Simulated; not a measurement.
# V3S: the cost of one run

Method: DFT PBE, scalar-relativistic, plane waves, PAW.

**1. The system as given**

It takes space group P4_2/nbc (No. 133, tetragonal). Conventional cell: a = 9.290 Å, b = 9.290 Å, c = 4.629 Å, α = 90.00°, β = 90.00°, γ = 90.00°. V (site symmetry 2) is surrounded by 2 S at 2.35 Å and 1 V at 2.35 Å. Around V (site symmetry 2) lie 2 S at 2.36 Å and 7 V at 2.61 to 2.75 Å. V (site symmetry 2) is surrounded by 4 S at 2.38 Å and 2 V at 2.61 Å. Around S (site symmetry 2) lie 8 V at 2.35 to 2.38 Å.

As a file:

```xyz
32
Lattice="9.2897 0.0000 0.0000 0.0000 9.2897 0.0000 0.0000 0.0000 4.6294" Properties=species:S:1:pos:R:3 pbc="T T T"
V     0.8324    5.4772    2.3147
V     3.8125    8.4573    0.0000
V     7.4031    2.7583    0.0000
V     6.5314    1.8866    2.3147
V     0.0000    7.9182    3.4720
V     0.0000    1.3715    3.4720
V     5.4772    8.4573    2.3147
V     8.4573    5.4772    0.0000
V     7.4031    6.5314    2.3147
V     2.7583    7.4031    2.3147
V     4.6448    3.2734    3.4720
V     5.4772    0.8324    0.0000
V     4.6448    6.0163    3.4720
V     8.4573    3.8125    2.3147
V     1.3715    0.0000    1.1573
V     3.8125    0.8324    2.3147
V     2.7583    1.8866    0.0000
V     0.8324    3.8125    0.0000
V     3.2734    4.6448    1.1573
V     7.9182    0.0000    1.1573
V     1.8866    6.5314    0.0000
V     6.5314    7.4031    0.0000
V     6.0163    4.6448    1.1573
V     1.8866    2.7583    2.3147
S     0.0000    1.9420    1.1573
S     0.0000    7.3477    1.1573
S     4.6448    6.5868    1.1573
S     4.6448    2.7028    1.1573
S     2.7028    4.6448    3.4720
S     1.9420    0.0000    3.4720
S     6.5868    4.6448    3.4720
S     7.3477    0.0000    3.4720
```

(A quick probe on a coarse mesh, which set the mesh and smearing, is not shown.)

**3. Relaxing cell and atoms**

input.yaml

```yaml
crystal:
  lattice:
    - [9.28968059, 0.0, 0.0]
    - [0.0, 9.28968059, 0.0]
    - [0.0, 0.0, 4.62939379]
  atoms:
    - { symbol: V, position: [0.08960213, 0.58960213, 0.5] }
    - { symbol: V, position: [0.41039787, 0.91039787, 0.0] }
    - { symbol: V, position: [0.79691665, 0.29691665, 0.0] }
    - { symbol: V, position: [0.70308335, 0.20308335, 0.5] }
    - { symbol: V, position: [0.0, 0.85236478, 0.75] }
    - { symbol: V, position: [0.0, 0.14763522, 0.75] }
    - { symbol: V, position: [0.58960213, 0.91039787, 0.5] }
    - { symbol: V, position: [0.91039787, 0.58960213, 0.0] }
    - { symbol: V, position: [0.79691665, 0.70308335, 0.5] }
    - { symbol: V, position: [0.29691665, 0.79691665, 0.5] }
    - { symbol: V, position: [0.5, 0.35236478, 0.75] }
    - { symbol: V, position: [0.58960213, 0.08960213, 0.0] }
    - { symbol: V, position: [0.5, 0.64763522, 0.75] }
    - { symbol: V, position: [0.91039787, 0.41039787, 0.5] }
    - { symbol: V, position: [0.14763522, 0.0, 0.25] }
    - { symbol: V, position: [0.41039787, 0.08960213, 0.5] }
    - { symbol: V, position: [0.29691665, 0.20308335, 0.0] }
    - { symbol: V, position: [0.08960213, 0.41039787, 0.0] }
    - { symbol: V, position: [0.35236478, 0.5, 0.25] }
    - { symbol: V, position: [0.85236478, 0.0, 0.25] }
    - { symbol: V, position: [0.20308335, 0.70308335, 0.0] }
    - { symbol: V, position: [0.70308335, 0.79691665, 0.0] }
    - { symbol: V, position: [0.64763522, 0.5, 0.25] }
    - { symbol: V, position: [0.20308335, 0.29691665, 0.5] }
    - { symbol: S, position: [0.0, 0.20904881, 0.25] }
    - { symbol: S, position: [0.0, 0.79095119, 0.25] }
    - { symbol: S, position: [0.5, 0.70904881, 0.25] }
    - { symbol: S, position: [0.5, 0.29095119, 0.25] }
    - { symbol: S, position: [0.29095119, 0.5, 0.75] }
    - { symbol: S, position: [0.20904881, 0.0, 0.75] }
    - { symbol: S, position: [0.70904881, 0.5, 0.75] }
    - { symbol: S, position: [0.79095119, 0.0, 0.75] }
basis:
  ecutwfc: 420
kpoints:
  mp_grid: { grid: [4, 4, 8] }
hamiltonian:
  xc: pbe
scf:
  occupations: { method: gaussian, width: 0.1 }
output:
  forces: true
  stress: true
  eigenvalues: true
relax:
  adjacent_minimum: "off"
  f_tol: 0.01
  max_steps: 80
  cell: { stress_tol: 0.05 }
```

The run is started by

```sh
dft run input.yaml --threads 4 --pin off --max-ram 10240MiB --backend cpu --events-out ev --progress --plain --runs-dir out
```

Q: Estimate wall time and peak memory on 4 threads of Intel Xeon 6975P-C (Granite Rapids), shared host.

About 2.4 min, with a peak of 3.3 GiB.
